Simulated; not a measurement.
# ClH4NSSi2: energies of removing a hydrogen from a Python script

The task is energies of removing a hydrogen, for ClH4NSSi2. SMILES: N[Si]1(Cl)[SiH2]S1.

Program: the Python package of the program. Level of theory: CAM-B3LYP/6-31G. These are calculated values, not measurements.

## Step 1: The system

Bond lengths: N1–Si2 1.664 Å, Si2–Cl3 2.003 Å, Si2–Si4 2.184 Å, Si2–S5 2.136 Å, Si4–S5 2.160 Å, N1–H6 1.084 Å, N1–H7 0.999 Å, Si4–H8 1.507 Å, Si4–H9 1.479 Å. Angles (14 of 16 angles, heavy atoms first): N1–Si2–Cl3 110.5°, N1–Si2–Si4 128.9°, N1–Si2–S5 101.0°, Cl3–Si2–Si4 120.2°, Cl3–Si2–S5 107.0°, Si4–Si2–S5 60.0°, Si2–Si4–S5 58.9°, Si2–S5–Si4 61.1°, Si2–N1–H6 106.1°, Si2–N1–H7 112.2°, Si2–Si4–H8 121.1°, Si2–Si4–H9 121.0°, S5–Si4–H8 107.6°, S5–Si4–H9 105.6°.

The script reads clh4nssi2.xyz:

```xyz
9

N     0.81300    1.36010    0.94800
Si    0.62560   -0.13140    0.23530
Cl    1.46010   -1.55860    1.36570
Si   -0.52460   -0.66830   -1.54160
S    -1.49090   -0.38430    0.36940
H    -0.18850    1.73940    1.11850
H     1.20010    1.29330    1.86620
H    -1.04870    0.38840   -2.47940
H    -0.75750   -2.08490   -1.89910
```

## Step 2: The script

The input, bde.py:

```python
# -*- coding: utf-8 -*-
import dft as az

BASIS_SET = "6-31G"
XC = "cam_b3lyp"


def energy_of(molecule, charge=0, unpaired=0):
    calc = molecule.calculation().basis(gaussian=BASIS_SET).functional(XC).accuracy("high")
    if charge:
        calc = calc.charge(charge)
    if unpaired:
        calc = calc.spin("collinear", total=unpaired)
    report = calc.run(threads=1, backend="cpu").report
    if report["published_state_doubts"]:
        print("  doubts:", report["published_state_doubts"])
    return report["free_energy_ev"]

def without(molecule, index):
    rest = az.Crystal.molecule()
    for i, site in enumerate(molecule.cartesian_sites):
        if i != index:
            rest = rest.atom(site.symbol, site.position_ang)
    return rest

mol = az.Crystal.molecule_from_extxyz("clh4nssi2.xyz")

whole = energy_of(mol, 0)
hydrogen = energy_of(az.Crystal.molecule().atom("H", (0, 0, 0)), 0, 1)
print(f"E(molecule) = {whole:.5f} eV, E(H) = {hydrogen:.5f} eV")
for index in [6, 8]:
    radical = energy_of(without(mol, index), 0, 1)
    print(f"H{index}: homolysis {96.485332 * (radical + hydrogen - whole):.1f} kJ/mol")
    anion = energy_of(without(mol, index), -1)
    print(f"H{index}: loss of a proton {96.485332 * (anion - whole):.1f} kJ/mol")
```

## Step 3: What the engine is handed

The engine receives this input (first run):

```yaml
crystal:
  periodic: [false, false, false]
  atoms:
    - { symbol: "N", position_ang: [0.813, 1.3601, 0.948] }
    - { symbol: Si, position_ang: [0.6256, -0.1314, 0.2353] }
    - { symbol: Cl, position_ang: [1.4601, -1.5586, 1.3657] }
    - { symbol: Si, position_ang: [-0.5246, -0.6683, -1.5416] }
    - { symbol: S, position_ang: [-1.4909, -0.3843, 0.3694] }
    - { symbol: H, position_ang: [-0.1885, 1.7394, 1.1185] }
    - { symbol: H, position_ang: [1.2001, 1.2933, 1.8662] }
    - { symbol: H, position_ang: [-1.0487, 0.3884, -2.4794] }
    - { symbol: H, position_ang: [-0.7575, -2.0849, -1.8991] }
accuracy: high
basis:
  gaussian:
    orbitals: "6-31G"
hamiltonian:
  xc: cam_b3lyp
```

## Step 4: Launch

Launch:

```bash
$ python bde.py
```

What it wrote:

```text
E(molecule) = -40663.34583 eV, E(H) = -13.51936 eV
H6: homolysis 478.6 kJ/mol
H6: loss of a proton 1546.8 kJ/mol
H8: homolysis 334.8 kJ/mol
H8: loss of a proton 1460.4 kJ/mol
```

It took 87 s on 1 thread of Arm Neoverse V2, shared host; peak memory 0.54 GiB.

## Step 5: Inputs of later runs

The engine's inputs for some of the other runs:

Run 4, against run 1:

```diff
@@ -10 +9,0 @@
-    - { symbol: H, position_ang: [1.2001, 1.2933, 1.8662] }
@@ -18,0 +18 @@
+total_charge: -1.0
```

Run 5, against run 1:

```diff
@@ -12 +11,0 @@
-    - { symbol: H, position_ang: [-0.7575, -2.0849, -1.8991] }
@@ -18,0 +18,3 @@
+magnetization:
+  spin_polarized: true
+  initial_magnetization: 1.0
```

Run 6, against run 1:

```diff
@@ -12 +11,0 @@
-    - { symbol: H, position_ang: [-0.7575, -2.0849, -1.8991] }
@@ -18,0 +18 @@
+total_charge: -1.0
```

## Step 6: What the script built

Run 6 starts from these 8 atoms:

```xyz
8

N     0.813    1.360    0.948
Si    0.626   -0.131    0.235
Cl    1.460   -1.559    1.366
Si   -0.525   -0.668   -1.542
S    -1.491   -0.384    0.369
H    -0.189    1.739    1.119
H     1.200    1.293    1.866
H    -1.049    0.388   -2.479
```

## Step 7: Run by run

One row for each of the 6 runs:

```
run                system  unpaired or total moment  energy (eV)  <S²>  SCF cycles  CPU time (s)
  1             ClH4NSSi2                   not set  -40663.3458  0.00          23            11
  2                     H                         1     -13.5194  0.75          10          0.12
  3             ClH3NSSi2                         1  -40644.8667  0.76          47            32
  4  ClH3NSSi2, charge -1                   not set  -40647.3141  0.00          27            11
  5             ClH3NSSi2                         1  -40646.3567  0.75          32            21
  6  ClH3NSSi2, charge -1                   not set  -40648.2094  0.00          25            12
```

Totals carry meaning only in balanced differences at one level of theory.

## Step 8: Outcome

```
                                              quantity                              value
weakest bond to hydrogen among those tried (homolysis)  H8 (counted from 0), 334.8 kJ/mol
            easiest loss of a proton among those tried                  H8, 1460.4 kJ/mol
                                         runs compared                                  6
```

**Reading.** The fragments aren't relaxed and zero-point energy is left out, so these aren't bond dissociation enthalpies. Losing a bare proton in the gas phase costs far more than homolysis, as charges must be parted. All 6 runs converged (10 to 47 cycles). Notes:
- The settings weren't tested for convergence.
- The geometry is a force-field or estimated start, not a minimum of this method, and the basis set is short of its limit. All parts are taken at fixed geometry, without zero-point energy.
- Anions want diffuse functions, which this basis lacks.
